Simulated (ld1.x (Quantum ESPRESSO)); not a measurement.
# Oxygen: generating and testing an RRKJ potential

Task: generate the file, and judge it by its errors in other configurations, its logarithmic derivatives, its ghosts and its cutoff.

The numbers are computed with ld1.x (Quantum ESPRESSO) 7.5 (PBEsol, scalar-relativistic, spin-unpolarised reference atom).

**1. Starting point**

The settings as typed:

```
element                 : oxygen (O, Z = 8)
type                    : norm-conserving RRKJ (Kleinman–Bylander form)
frozen core             : [He]
valence charge          : 6
reference configuration : 2s1.5 2p4.5
partial waves           : 2s (bound): rc 0.95 bohr; 3d channel at 0.4 Ry: rc 1.05 bohr; 2p (bound): rc 1.10 bohr
local potential         : the p channel
core correction         : a·sin(br)/r model core inside 0.65 bohr
```

The nodes and maxima of the atom's own shells, from an earlier all-electron run, set the scale for the radii.

All-electron outer shells of the reference configuration (PBEsol, scalar-relativistic, ld1.x):

| shell | level (eV) | outermost node (bohr) | outermost maximum (bohr) |
| --- | --- | --- | --- |
| 1s | -513.12 | – | 0.13 |
| 2s | -24.05 | 0.28 | 0.87 |
| 2p | -9.19 | – | 0.82 |

**2. Generation**

Contents of O.in:

```
 &input
   title='O', zed=8., rel=1, dft='PBESOL', iswitch=3,
   config='[He] 2s1.5 2p4.5 3d-2',
   nld=3, rlderiv=1.20, eminld=-4.0, emaxld=5.0, deld=0.02
 /
 &inputp
   pseudotype=2, tm=.false., lloc=1,
   nlcc=.true., rcore=0.65,
   file_pseudopw='O.UPF', file_wfcaegen='ae.wfc', file_wfcncgen='nc.wfc', file_beta='beta', file_chi='chi'
 /
3
2S  1  0   1.50   0.00  0.95  0.95  0.0
3D  3  2  -2.00   0.40  1.05  1.05  0.0
2P  2  1   4.50   0.00  1.10  1.10  0.0
 &test
   configts(1)='2s1.5 2p4.5'
 /
```

Run with:

```sh
$ ld1.x < O.in > O.out
```

Output in O.out (without the banner and most projector matrices):

```text
     Program LD1 v.7.5
     --------------------------- All-electron run ----------------------------

     O
     scalar relativistic calculation

     atomic number is  8.00
     dft =PBESOL   lsd =0 sic =0 latt =0  beta=0.20 tr2=1.0E-14
     Exchange-correlation= PBESOL
                           (   1   4  10   8   0   0   0)
     mesh =1095 r(mesh) =  99.04343 a.u. xmin = -7.00 dx = 0.01250
     1 Ry =  13.60569312 eV, c = 137.03599908

     n l     nl                  e(Ry)          e(Ha)          e(eV)
     1 0     1S 1( 2.00)       -37.7138       -18.8569      -513.1231
     2 0     2S 1( 1.50)        -1.7673        -0.8836       -24.0447
     2 1     2P 1( 4.50)        -0.6755        -0.3377        -9.1902

     final scf error:  1.4E-15 reached in  22 iterations

     Etot =    -148.952425 Ry,     -74.476213 Ha,   -2026.600991 eV

     Ekin =     148.673133 Ry,      74.336567 Ha,    2022.801024 eV
     Encl =    -354.275117 Ry,    -177.137558 Ha,   -4820.158519 eV
     Eh   =      72.599484 Ry,      36.299742 Ha,     987.766302 eV
     Exc  =     -15.949926 Ry,      -7.974963 Ha,    -217.009799 eV

     normalization and overlap integrals

     s(1S/1S) =  1.000000  <r> =   0.1999  <r2> =    0.0540  r(max) =   0.1298
     s(2S/2S) =  1.000000  <r> =   1.1415  <r2> =    1.5854  r(max) =   0.8677
     s(2P/2P) =  1.000000  <r> =   1.2614  <r2> =    2.1164  r(max) =   0.8151

     ------------------------ End of All-electron run ------------------------

     --------------------- Generating NC pseudopotential ---------------------

      Generating local pot.: lloc=1, matching radius rcloc =   1.1000

      Computing core charge for nlcc:

       r > 0.65 : true rho core
       r < 0.65 : rho core = a sin(br)/r    a=   0.44  b=   4.29

      Integrated core pseudo-charge :   0.08

      Wfc   2S  rcut= 0.947  Estimated cut-off energy=      138.46 Ry
      This function has    0 nodes for 0 < r <    0.947

      Wfc   3D  rcut= 1.047  Estimated cut-off energy=      201.83 Ry
      This function has    0 nodes for 0 < r <    1.047

     ------------------- End of pseudopotential generation -------------------

     [... the all-electron block is printed once more ...]


     Computing logarithmic derivative in   1.19343
     Computing logarithmic derivative in   1.19343
     Computing the partial wave expansion
     R is outside the sphere for l=    0 j= 0.00
       no projector for channel:   1
     R is outside the sphere for l=    2 j= 0.00

     ---------------------- Testing the pseudopotential ----------------------

     O
     scalar relativistic calculation

     atomic number is  8.00   valence charge is  6.00
     dft =PBESOL   lsd =0 sic =0 latt =0  beta=0.20 tr2=1.0E-14
     mesh =1095 r(mesh) =  99.04343 xmin = -7.00 dx = 0.01250

     n l     nl             e AE (Ry)        e PS (Ry)    De AE-PS (Ry)
     1 0     2S   1( 1.50)       -1.76726       -1.76727        0.00002
     2 1     2P   1( 4.50)       -0.67547       -0.67548        0.00001

     eps = 4.7E-15  iter = 23

     Etot =    -148.952425 Ry,     -74.476213 Ha,   -2026.600991 eV
     Etotps =   -30.991298 Ry,     -15.495649 Ha,    -421.658092 eV

     Ekin =      24.018359 Ry,      12.009180 Ha,     326.786427 eV
     Encl =     -78.018449 Ry,     -39.009224 Ha,   -1061.495071 eV
     Ehrt =      27.115125 Ry,      13.557563 Ha,     368.920070 eV
     Ecxc =      -6.504540 Ry,      -3.252270 Ha,     -88.498780 eV
     (Ecc =      -0.059891 Ry,      -0.029946 Ha,      -0.814864 eV)
     Epseu=       2.398206 Ry,       1.199103 Ha,      32.629262 eV

     ---------------------- End of pseudopotential test ----------------------
```

Run time: 0.68 s. Hardware: 1 thread of Neoverse-V2, shared host. (Generation and the later configuration tests together.)

Partial waves on a coarse radial grid (AE all-electron, PS pseudo):

```
r (bohr)   2p AE   2p PS
   0.055  0.0370  0.0170
   0.110  0.1205  0.0666
   0.165  0.2229  0.1441
   0.220  0.3287  0.2423
   0.275  0.4291  0.3524
   0.330  0.5197  0.4648
   0.385  0.5986  0.5705
   0.440  0.6653  0.6625
   0.495  0.7201  0.7364
   0.550  0.7636  0.7907
   0.605  0.7967  0.8269
   0.660  0.8203  0.8476
   0.715  0.8357  0.8567
   0.770  0.8440  0.8578
   0.825  0.8462  0.8537
   0.880  0.8432  0.8465
   0.935  0.8359  0.8370
   0.990  0.8252  0.8253
   1.045  0.8116  0.8116
   1.100  0.7957  0.7957
   1.155  0.7779  0.7779
   1.210  0.7589  0.7589
   1.265  0.7387  0.7387
   1.320  0.7178  0.7178
   1.375  0.6965  0.6965
   1.430  0.6748  0.6748
```

**3. Testing the new file in other configurations**

Contents of O.test.in:

```
 &input
   title='O', zed=8., rel=1, dft='PBESOL', iswitch=2,
   config='[He] 2s1.5 2p4.5 3d-2'
 /
 &test
   file_pseudo='O.UPF', nconf=8,
   configts(1)='2s1.5 2p4.5',
   configts(2)='2s2 2p4',
   configts(3)='2s2 2p3',
   configts(4)='2s2 2p2',
   configts(5)='2s2 2p3.5',
   configts(6)='2s2 2p4.3',
   configts(7)='2s1 2p4',
   configts(8)='2s1 2p5'
 /
```

Run with:

```sh
$ ld1.x < O.test.in > O.test.out
```

O.test.out, the pseudopotential blocks:

```text
     ---------------------- Testing the pseudopotential ----------------------

     O
     scalar relativistic calculation

     atomic number is  8.00   valence charge is  6.00
     dft =PBESOL   lsd =0 sic =0 latt =0  beta=0.20 tr2=1.0E-14
     mesh =1095 r(mesh) =  99.04343 xmin = -7.00 dx = 0.01250

     n l     nl             e AE (Ry)        e PS (Ry)    De AE-PS (Ry)
     1 0     2S   1( 1.50)       -1.76726       -1.76727        0.00002
     2 1     2P   1( 4.50)       -0.67547       -0.67548        0.00001

     eps = 4.4E-15  iter = 18

     Etot =    -148.952425 Ry,     -74.476213 Ha,   -2026.600989 eV
     Etotps =   -30.991298 Ry,     -15.495649 Ha,    -421.658091 eV

     Ekin =      24.018359 Ry,      12.009180 Ha,     326.786426 eV
     Encl =     -78.018449 Ry,     -39.009224 Ha,   -1061.495069 eV
     Ehrt =      27.115125 Ry,      13.557562 Ha,     368.920069 eV
     Ecxc =      -6.504540 Ry,      -3.252270 Ha,     -88.498780 eV
     (Ecc =      -0.059891 Ry,      -0.029946 Ha,      -0.814864 eV)
     Epseu=       2.398206 Ry,       1.199103 Ha,      32.629262 eV

     ---------------------- End of pseudopotential test ----------------------

     ---------------------- Testing the pseudopotential ----------------------

     O
     [...]
     n l     nl             e AE (Ry)        e PS (Ry)    De AE-PS (Ry)
     1 0     2S   1( 2.00)       -1.74989       -1.75016        0.00027
     2 1     2P   1( 4.00)       -0.65958       -0.65938       -0.00020

     eps = 7.8E-15  iter = 16

     Etot =    -149.497955 Ry,     -74.748978 Ha,   -2034.023303 eV
     Etotps =   -31.536945 Ry,     -15.768473 Ha,    -429.081998 eV
     dEtot_ae =      -0.545530 Ry
     dEtot_ps =      -0.545647 Ry,   Delta E=       0.000117 Ry

     [...]
     ---------------------- End of pseudopotential test ----------------------

     ---------------------- Testing the pseudopotential ----------------------

     O
     [...]
     n l     nl             e AE (Ry)        e PS (Ry)    De AE-PS (Ry)
     1 0     2S   1( 2.00)       -2.90197       -2.90298        0.00101
     2 1     2P   1( 3.00)       -1.79058       -1.79015       -0.00043

     eps = 2.3E-15  iter = 21

     Etot =    -148.295550 Ry,     -74.147775 Ha,   -2017.663744 eV
     Etotps =   -30.334692 Ry,     -15.167346 Ha,    -412.724514 eV
     dEtot_ae =       0.656875 Ry
     dEtot_ps =       0.656606 Ry,   Delta E=       0.000270 Ry

     [...]
     ---------------------- End of pseudopotential test ----------------------

     ---------------------- Testing the pseudopotential ----------------------

     O
     [...]
     n l     nl             e AE (Ry)        e PS (Ry)    De AE-PS (Ry)
     1 0     2S   1( 2.00)       -4.27257       -4.27275        0.00018
     2 1     2P   1( 2.00)       -3.16857       -3.16433       -0.00424

     eps = 3.7E-15  iter = 23

     Etot =    -145.834981 Ry,     -72.917491 Ha,   -1984.186004 eV
     Etotps =   -27.875834 Ry,     -13.937917 Ha,    -379.270042 eV
     dEtot_ae =       3.117444 Ry
     dEtot_ps =       3.115464 Ry,   Delta E=       0.001980 Ry

     [...]
     ---------------------- End of pseudopotential test ----------------------

     ---------------------- Testing the pseudopotential ----------------------

     O
     [...]
     n l     nl             e AE (Ry)        e PS (Ry)    De AE-PS (Ry)
     1 0     2S   1( 2.00)       -2.29511       -2.29576        0.00065
     2 1     2P   1( 3.50)       -1.19118       -1.19102       -0.00016

     eps = 7.1E-15  iter = 17

     Etot =    -149.038299 Ry,     -74.519149 Ha,   -2027.769359 eV
     Etotps =   -31.077348 Ry,     -15.538674 Ha,    -422.828865 eV
     dEtot_ae =      -0.085874 Ry
     dEtot_ps =      -0.086050 Ry,   Delta E=       0.000177 Ry

     [...]
     ---------------------- End of pseudopotential test ----------------------

     ---------------------- Testing the pseudopotential ----------------------

     O
     [...]
     n l     nl             e AE (Ry)        e PS (Ry)    De AE-PS (Ry)
     1 0     2S   1( 2.00)       -1.45769       -1.45781        0.00013
     2 1     2P   1( 4.30)       -0.37777       -0.37754       -0.00023

     eps = 7.5E-15  iter = 20

     Etot =    -149.652787 Ry,     -74.826394 Ha,   -2036.129901 eV
     Etotps =   -31.691723 Ry,     -15.845861 Ha,    -431.187854 eV
     dEtot_ae =      -0.700362 Ry
     dEtot_ps =      -0.700425 Ry,   Delta E=       0.000062 Ry

     [...]
     ---------------------- End of pseudopotential test ----------------------

     ---------------------- Testing the pseudopotential ----------------------

     O
     [...]
     n l     nl             e AE (Ry)        e PS (Ry)    De AE-PS (Ry)
     1 0     2S   1( 1.00)       -2.91279       -2.91390        0.00111
     2 1     2P   1( 4.00)       -1.79903       -1.80000        0.00097

     eps = 2.4E-15  iter = 23

     Etot =    -147.182954 Ry,     -73.591477 Ha,   -2002.526110 eV
     Etotps =   -29.221318 Ry,     -14.610659 Ha,    -397.576279 eV
     dEtot_ae =       1.769471 Ry
     dEtot_ps =       1.769981 Ry,   Delta E=      -0.000510 Ry

     [...]
     ---------------------- End of pseudopotential test ----------------------

     ---------------------- Testing the pseudopotential ----------------------

     O
     [...]
     n l     nl             e AE (Ry)        e PS (Ry)    De AE-PS (Ry)
     1 0     2S   1( 1.00)       -1.78405       -1.78374       -0.00031
     2 1     2P   1( 5.00)       -0.69081       -0.69098        0.00017

     eps = 3.8E-15  iter = 17

     Etot =    -148.406165 Ry,     -74.203082 Ha,   -2019.168736 eV
     Etotps =   -30.445157 Ry,     -15.222578 Ha,    -414.227463 eV
     dEtot_ae =       0.546260 Ry
     dEtot_ps =       0.546141 Ry,   Delta E=       0.000119 Ry

     [...]
     ---------------------- End of pseudopotential test ----------------------
```

The tests as a table, with energies relative to 2s1.5 2p4.5.

```tsv
valence configuration	charge	ΔE all-electron (eV)	error AE − PS (meV)
2s2 2p4	0	-7.422	+1.6
2s2 2p3	+1	8.937	+3.7
2s2 2p2	+2	42.415	+27
2s2 2p3.5	+0.5	-1.168	+2.4
2s2 2p4.3	-0.3	-9.529	+0.8
2s1 2p4	+1	24.075	-6.9
2s1 2p5	0	7.432	+1.6
```

**4. Logarithmic derivatives**

Taken from the files of the generation run. The phase is arctan(r·u′/u) with u = r·R, unwrapped, with energies in Ry. A pole is an energy at which the radial function vanishes at the test radius. The pseudo phase is shifted by a multiple of π to meet the all-electron one at the reference energy. Levels narrower than the energy grid can be missing from the poles. The last column is the largest difference on the grid between −1 and +1 Ry.

| channel | radius (bohr) | reference (Ry) | poles AE | poles PS | window around the reference with phases within 0.05 rad (Ry) | largest difference near zero (rad) |
| --- | --- | --- | --- | --- | --- | --- |
| s | 1.19 | -1.77 | 3.01 | 3.04 | the whole range | 0.001 |
| p | 1.19 | -0.68 | 2.90 | 3.01 | the whole range | 0.003 |
| d | 1.19 | 0.40 | none | none | the whole range | 0.000 |

Phases (rad) along the scan:

```
E (Ry)    p AE    p PS   d AE   d PS
 -4.00   1.027   1.030  1.255  1.255
 -3.52   0.965   0.968  1.245  1.245
 -3.04   0.880   0.883  1.234  1.234
 -2.56   0.759   0.762  1.221  1.221
 -2.08   0.578   0.581  1.208  1.208
 -1.60   0.301   0.303  1.193  1.193
 -1.12  -0.093  -0.092  1.176  1.176
 -0.64  -0.527  -0.527  1.157  1.157
 -0.16  -0.875  -0.874  1.135  1.135
  0.32  -1.108  -1.106  1.111  1.111
  0.80  -1.263  -1.259  1.083  1.083
  1.28  -1.369  -1.364  1.050  1.049
  1.76  -1.447  -1.441  1.010  1.010
  2.24  -1.506  -1.499  0.964  0.964
  2.72  -1.554  -1.546  0.908  0.907
  3.20  -1.595  -1.585  0.838  0.837
  3.68  -1.630  -1.619  0.752  0.750
  4.16  -1.661  -1.648  0.642  0.639
  4.64  -1.691  -1.675  0.503  0.499
```

**5. Cutoff and ghost test in a Bessel basis**

A separate test, outside the generator: the pseudo-atom's Hamiltonian at the reference potential is diagonalised in spherical Bessel functions j_l(qr) that vanish at 20 bohr, with q² up to the cutoff.

All-electron valence levels (Ry): 2s -1.7673, 2p -0.6755. The lowest levels of each channel (Ry) by cutoff; the last column sums, over occupied levels, occupation times the distance from the level at 400 Ry. A positive value at high cutoff is not a bound level.

```
cutoff (Ry)     s #1    d #1     p #1    f #1  Σ f·Δε (mRy)
          8  -1.5205  0.0793  -0.0562  0.1207        3156.9
         21  -1.5589  0.0793  -0.2783  0.1207        2099.8
         40  -1.6735  0.0793  -0.5226  0.1207         828.5
         70  -1.7518  0.0793  -0.6588  0.1207          98.1
        100  -1.7658  0.0793  -0.6748  0.1207           5.1
        110  -1.7667  0.0793  -0.6751  0.1207           2.5
        160  -1.7672  0.0793  -0.6753  0.1207           0.8
        200  -1.7673  0.0793  -0.6755  0.1207           0.1
        400  -1.7673  0.0793  -0.6755  0.1207           0.0
```

The sum stays within 10 mRy from 100 Ry and within 1 mRy from 160 Ry. The sum leaves out empty levels, which can need more. Ghost test: no level below the all-electron spectrum of its channel (s, d, p, f tested).

**6. What came out**

```
                                                quantity                 value
               cutoffs for 10 and 1 mRy, occupied levels     100 Ry and 160 Ry
                                            bound ghosts            none found
                            largest test error (AE − PS)  +27 meV, for 2s2 2p2
largest phase difference near zero energy, channels read             0.003 rad
```

What this shows: By total energies transferability is fair: the largest error is 27 meV on 42.4 eV, for 2s2 2p2. The potential is hard: the looser tolerance needs 100 Ry. No bound ghost shows below the valence levels. Near zero energy the phases of the channels with partial waves agree within 0.003 rad. All of this concerns the isolated atom, not yet a solid.
